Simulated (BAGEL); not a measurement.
**doublet [BBrCl2]+: levels of theory compared**

Aim: a comparison of 4 runs (UHF/STO-3G, UHF/3-21G, ROHF/cc-pVDZ, ROHF/6-31G*) of doublet [BBrCl2]+. 

Program for the calculation: BAGEL 1.2.2.

2 further runs of the same task are left out: 2 set aside as unsound or not needed.

### Step 1. The system as given

[BBrCl2]+ has 4 atoms, charge +1, and is taken as a doublet. As SMILES of the parent species, `ClB(Cl)Br`. The shape is that of a PBE0-D4/def2-TZVP optimisation. That shape belongs to the parent species and isn't relaxed for this state.

Bond lengths: Cl1–B2 1.735 Å, B2–Cl3 1.735 Å, B2–Br4 1.901 Å. Angles: Cl1–B2–Cl3 120.1°, Cl1–B2–Br4 119.9°, Cl3–B2–Br4 119.9°.

### Step 2. A single-point energy at UHF/STO-3G (density fitting with qzvpp-jkfit) (run 1)

Contents of hf.json:

```json
{ "bagel" : [

{
  "title" : "molecule",
  "basis" : "sto-3g",
  "df_basis" : "qzvpp-jkfit",
  "angstrom" : true,
  "geometry" : [
    { "atom" : "Cl", "xyz" : [    0.582100,    0.666000,    1.510800 ] },
    { "atom" : "B", "xyz" : [    0.037200,   -0.038100,    0.022100 ] },
    { "atom" : "Cl", "xyz" : [    0.444300,   -1.679200,   -0.365600 ] },
    { "atom" : "Br", "xyz" : [   -1.008100,    0.991100,   -1.187600 ] }
  ]
},
{
  "title" : "uhf",
  "charge" : 1,
  "nopen" : 1
},
{
  "title" : "print",
  "file" : "orbitals.molden",
  "orbitals" : true
}

]}
```

Command:

```bash
$ BAGEL_NUM_THREADS=1 BAGEL hf.json > hf.out
```

The program printed:

```text
* using 1 threads per process

  ===============================================================
  ===============================================================

  *** Geometry ***

  { "atom" : "Cl", "xyz" : [      1.100010,      1.258558,      2.854998 ] },
  { "atom" : "B", "xyz" : [      0.070298,     -0.071999,      0.041763 ] },
  { "atom" : "Cl", "xyz" : [      0.839605,     -3.173228,     -0.690884 ] },
  { "atom" : "Br", "xyz" : [     -1.905033,      1.872908,     -2.244239 ] },

  Number of auxiliary basis functions:      597

  Since a DF basis is specified, we compute 2- and 3-index integrals:
    o Being stored without compression. Storage requirement is 0.008 GB

  Number of basis functions:       41
  Number of electrons      :       74

    * METHOD: MOLECULE                             0.24

  *** Open-shell HF ***

  === Nuclear Repulsion ===
   351.4092291196

      * DIIS with orbital gradients will be used.

  === UHF iteration (sto-3g) ===
      0      -3477.82689794          0.02868491           0.13
      1      -3477.95996081          0.01349496           0.12
      2      -3477.98239952          0.00561635           0.12
      3      -3477.98715940          0.00059017           0.12
      4      -3477.98747047          0.00012612           0.12
      5      -3477.98749634          0.00003086           0.13
      6      -3477.98749883          0.00000646           0.12
      7      -3477.98749909          0.00000161           0.12
      8      -3477.98749913          0.00000040           0.12
      9      -3477.98749914          0.00000016           0.12
     10      -3477.98749914          0.00000008           0.12
     11      -3477.98749914          0.00000003           0.12
     12      -3477.98749914          0.00000001           0.12
     13      -3477.98749914          0.00000000           0.12
    * SCF iteration converged.

    * S^2 (UHF) is 0.7525

    * Permanent dipole moment:
           (    0.849055,    -0.835822,     0.982002) a.u.

    * METHOD: UHF                                  1.86

    * METHOD: PRINT                                0.00

  ===============================================================
```

It took 2.3 s on 1 thread of Arm Neoverse V2, shared host.

### Step 3. A single-point energy at UHF/3-21G (density fitting with qzvpp-jkfit) (run 2)

Contents of hf.json:

```json
{ "bagel" : [

{
  "title" : "molecule",
  "basis" : "3-21g",
  "df_basis" : "qzvpp-jkfit",
  "angstrom" : true,
  "geometry" : [
    { "atom" : "Cl", "xyz" : [       0.582100,       0.666000,       1.510800 ] },
    { "atom" : "B", "xyz" : [       0.037200,      -0.038100,       0.022100 ] },
    { "atom" : "Cl", "xyz" : [       0.444300,      -1.679200,      -0.365600 ] },
    { "atom" : "Br", "xyz" : [      -1.008100,       0.991100,      -1.187600 ] }
  ]
},

{
  "title" : "uhf",
  "charge" : 1,
  "nopen" : 1
},

{
  "title" : "print",
  "file" : "orbitals.molden",
  "orbitals" : true
}

]}
```

Command:

```bash
$ BAGEL_NUM_THREADS=1 BAGEL hf.json > hf.out
```

The program printed:

```text
* using 1 threads per process

  ===============================================================
  ===============================================================

  *** Geometry ***

  { "atom" : "Cl", "xyz" : [      1.100010,      1.258558,      2.854998 ] },
  { "atom" : "B", "xyz" : [      0.070298,     -0.071999,      0.041763 ] },
  { "atom" : "Cl", "xyz" : [      0.839605,     -3.173228,     -0.690884 ] },
  { "atom" : "Br", "xyz" : [     -1.905033,      1.872908,     -2.244239 ] },

  Number of auxiliary basis functions:      597

  Since a DF basis is specified, we compute 2- and 3-index integrals:
    o Being stored without compression. Storage requirement is 0.016 GB

  Number of basis functions:       57
  Number of electrons      :       74

    * METHOD: MOLECULE                             0.25

  *** Open-shell HF ***

  === Nuclear Repulsion ===
   351.4092291196

      * DIIS with orbital gradients will be used.

  === UHF iteration (3-21g) ===
      0      -3498.76035642          0.02621381           0.18
      1      -3498.84781507          0.01445939           0.18
      2      -3498.86850997          0.00748502           0.18
      3      -3498.87603321          0.00153058           0.18
      4      -3498.87866138          0.00066707           0.18
      5      -3498.87928156          0.00017021           0.18
      6      -3498.87933145          0.00003955           0.18
      7      -3498.87933552          0.00001455           0.18
      8      -3498.87933624          0.00000491           0.17
      9      -3498.87933643          0.00000125           0.17
     10      -3498.87933646          0.00000056           0.18
     11      -3498.87933646          0.00000027           0.18
     12      -3498.87933646          0.00000009           0.18
     13      -3498.87933646          0.00000003           0.18
     14      -3498.87933646          0.00000001           0.18
     15      -3498.87933646          0.00000001           0.18
    * SCF iteration converged.

    * S^2 (UHF) is 0.7532

    * Permanent dipole moment:
           (    0.719345,    -0.708213,     0.832040) a.u.

    * METHOD: UHF                                  3.03

    * METHOD: PRINT                                0.01

  ===============================================================
```

Wall time 3.6 s (1 thread of Arm Neoverse V2, shared host).

Run 3 isn't shown in full; the table further down has it.

### Step 4. A single-point energy at ROHF/6-31G(d) (density fitting with qzvpp-jkfit, spherical functions) (run 4)

Contents of input.json:

```json
{ "bagel" : [

{
  "title" : "molecule",
  "basis" : "6-31gs.json",
  "df_basis" : "qzvpp-jkfit",
  "angstrom" : true,
  "geometry" : [
    { "atom" : "Cl", "xyz" : [    0.582100,    0.666000,    1.510800 ] },
    { "atom" : "B", "xyz" : [    0.037200,   -0.038100,    0.022100 ] },
    { "atom" : "Cl", "xyz" : [    0.444300,   -1.679200,   -0.365600 ] },
    { "atom" : "Br", "xyz" : [   -1.008100,    0.991100,   -1.187600 ] }
  ]
},
{
  "title" : "rohf",
  "charge" : 1,
  "nopen" : 1
},
{
  "title" : "print",
  "file" : "orbitals.molden",
  "orbitals" : true
}

]}
```

The basis set 6-31G* is read from a file made from the Basis Set Exchange's data (not shown).

Command:

```bash
$ BAGEL_NUM_THREADS=1 BAGEL input.json > input.out
```

The program printed:

```text
* using 1 threads per process

  ===============================================================
  ===============================================================

  *** Geometry ***

  { "atom" : "Cl", "xyz" : [      1.100010,      1.258558,      2.854998 ] },
  { "atom" : "B", "xyz" : [      0.070298,     -0.071999,      0.041763 ] },
  { "atom" : "Cl", "xyz" : [      0.839605,     -3.173228,     -0.690884 ] },
  { "atom" : "Br", "xyz" : [     -1.905033,      1.872908,     -2.244239 ] },

  Number of auxiliary basis functions:      597

  Since a DF basis is specified, we compute 2- and 3-index integrals:
    o Being stored without compression. Storage requirement is 0.032 GB

  Number of basis functions:       82
  Number of electrons      :       74

    * METHOD: MOLECULE                             0.34

  *** Open-shell HF ***

  === Nuclear Repulsion ===
   351.4092291196

      * DIIS with orbital gradients will be used.

  === ROHF iteration (6-31gs.json) ===
      0      -3515.38318612          0.01798809           0.29
      1      -3515.43864467          0.01018268           0.28
      2      -3515.45546661          0.00668801           0.28
      3      -3515.46466468          0.00159541           0.28
      4      -3515.47005074          0.00085647           0.28
      5      -3515.47204680          0.00028829           0.28
      6      -3515.47229165          0.00009200           0.28
      7      -3515.47233355          0.00002198           0.28
      8      -3515.47233092          0.00000968           0.28
      9      -3515.47233239          0.00000336           0.27
     10      -3515.47233166          0.00000076           0.28
     11      -3515.47233183          0.00000019           0.28
     12      -3515.47233184          0.00000004           0.27
     13      -3515.47233185          0.00000002           0.26
     14      -3515.47233185          0.00000001           0.27
     15      -3515.47233185          0.00000001           0.27
    * SCF iteration converged.

    * S^2 (ROHF) is 0.7500

    * Permanent dipole moment:
           (    0.697375,    -0.686616,     0.806631) a.u.

    * METHOD: ROHF                                 4.71

    * METHOD: PRINT                                0.01

  ===============================================================
```

It took 5.4 s on 1 thread of Arm Neoverse V2, shared host.

### Step 5. The series

| run | level | energy (Eh) | ⟨S²⟩ | wall time |
| --- | --- | --- | --- | --- |
| 1 | UHF/STO-3G (density fitting with qzvpp-jkfit) | -3477.987499 | 0.752 | 2.3 s |
| 2 | UHF/3-21G (density fitting with qzvpp-jkfit) | -3498.879336 | 0.753 | 3.6 s |
| 3 | ROHF/cc-pVDZ (density fitting with qzvpp-jkfit) | -3515.809646 | 0.750 | 4.5 s |
| 4 | ROHF/6-31G* (density fitting with qzvpp-jkfit, spherical functions) | -3515.472332 | 0.750 | 5.4 s |

### Step 6. Results

| quantity | value |
| --- | --- |
| run 4: total energy | -3515.47233 Eh |
| run 4: ⟨S²⟩ | 0.750 |

**Reading.** In run 1 the basis is minimal, so the values are rough. All runs together took 16 s, the longest 5.4 s.
